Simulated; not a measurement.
**CF3 (trifluoromethyl radical) at U-wB97X/STO-3G**

What is the electronic atomisation energy of CF3 (trifluoromethyl radical) at U-wB97X/STO-3G? 

Program for the calculation: unnamed code.

31 further runs of the same task are left out: 6 that didn't finish, 25 set aside as unsound or not needed.

### 1 The structure to begin with

CF3: 4 atoms, total charge 0, spin state doublet. As SMILES, `F[C](F)F`. Geometry: relaxed at PBE0-D4/def2-TZVP.

Bond lengths: F1–C2 1.313 Å, C2–F3 1.313 Å, C2–F4 1.313 Å. Angles: F1–C2–F3 111.4°, F1–C2–F4 111.4°, F3–C2–F4 111.4°.

### 2 The energy at U-wB97X/STO-3G

Input file in.yaml:

```yaml
crystal:
  periodic: [false, false, false]
  atoms:
    - symbol: F
      position_ang: [-1.227500, 0.024900, 0.265400]
    - symbol: C
      position_ang: [-0.039500, -0.059500, -0.286700]
    - symbol: F
      position_ang: [0.658900, -1.044900, 0.227300]
    - symbol: F
      position_ang: [0.608100, 1.079500, -0.205900]
basis:
  gaussian: {orbitals: STO-3G}
magnetization: {spin_polarized: true, initial_magnetization: 1}
hamiltonian: {xc: {name: wB97X}}
accuracy: high
```

Command:

```console
dft run in.yaml --threads 1 --pin off --max-ram 2610MiB --events-out events.jsonl --progress --plain --runs-dir runs
```

The program printed:

```text
Warning: RAYON_NUM_THREADS=1 ignored (pool sized by the plan → 1); use --threads N
Functional definition: wB97X
  name "wB97X"
  parameter omega = 0.3/bohr
  parameter cx = 0.157706
  parameter cx1 = 0.726479
  parameter cx2 = 1.04760
  parameter cx3 = -5.70635
  parameter cx4 = 13.2794
  parameter css1 = -4.33879
  parameter css2 = 18.2308
  parameter css3 = -31.7430
  parameter css4 = 17.2901
  parameter cos1 = 2.37031
  parameter cos2 = -11.3995
  parameter cos3 = 6.58405
  parameter cos4 = -3.78132
  exchange = spin_sum(e_x_unif_sr(omega)*poly(b97_u_x, 1 - cx, cx1, cx2, cx3, cx4)) + cx*exact_x_sr(omega)
      + exact_x_lr(omega)
  correlation = spin_sum(e_c_pw_same_spin*poly(b97_u_same, 1, css1, css2, css3, css4))
      + integral(e_c_pw_opposite_spin*poly(b97_u_opposite, 1, cos1, cos2, cos3, cos4))
366 factors; integrals over basis functions are off by at most 4.2e-8 eV
137 factors; integrals over basis functions are off by at most 5.7e-10 eV
mean field evaluation 1: about -9051.3495 eV, gradient 1.8e1 eV
mean field evaluation 2: about -9053.0635 eV, gradient 1.0e1 eV
mean field evaluation 4: about -9053.5990 eV, gradient 2.0e-1 eV
mean field evaluation 8: about -9053.5952 eV, gradient 7.8e-3 eV
mean field evaluation 16: about -9053.5952 eV, gradient 3.6e-7 eV
mean field -9053.59522437 eV, -332.7134877484 hartree, gradient 7.3e-8 eV, S^2 0.751360; 0 other end points of the search recorded, 0 dependent functions left out
reference -9053.59522376 eV, -332.7134877259 hartree; 17, 16 occupied and 3, 4 virtual orbitals, 366 factors
Total energy: -9053.59522376 eV, -332.7134877259 hartree
```

Run time: 8.1 s. Hardware: 1 thread of Arm Neoverse V2, shared host; peak memory 0.37 GiB.

### 3 The C atom

Input file job.yaml:

```yaml
crystal:
  periodic: [false, false, false]
  atoms:
    - {symbol: C, position_ang: [0.000000, 0.000000, 0.000000]}
basis:
  gaussian: {orbitals: STO-3G}
magnetization: {spin_polarized: true, initial_magnetization: 2}
hamiltonian: {xc: {name: wB97X}}
accuracy: high
```

Run the same way, it converges to -37.34788 Eh (log not shown).

### 4 The F atom, same level

Input file input.yaml:

```yaml
crystal:
  periodic: [false, false, false]
  atoms:
    - {symbol: F, position_ang: [0.000000, 0.000000, 0.000000]}
basis:
  gaussian: {orbitals: STO-3G}
total_charge: 0
magnetization: {spin_polarized: true, initial_magnetization: 1}
hamiltonian: {xc: {name: wB97X}}
accuracy: high
```

Run the same way, it converges to -98.27280 Eh (log not shown).

### 5 Summary of results

At U-wB97X/STO-3G:

```
                     quantity          value
       molecule: total energy  -332.71349 Eh
               molecule: ⟨S²⟩          0.751
         C atom: total energy   -37.34788 Eh
                 C atom: ⟨S²⟩          2.000
         F atom: total energy   -98.27280 Eh
                 F atom: ⟨S²⟩          0.750
electronic atomisation energy      14.891 eV
```

In words: Taking the molecule apart into free atoms costs 14.89 eV (1437 kJ/mol), before zero-point energy and without spin-orbit coupling. In a minimal basis such a difference can be off by several eV, whatever the method.
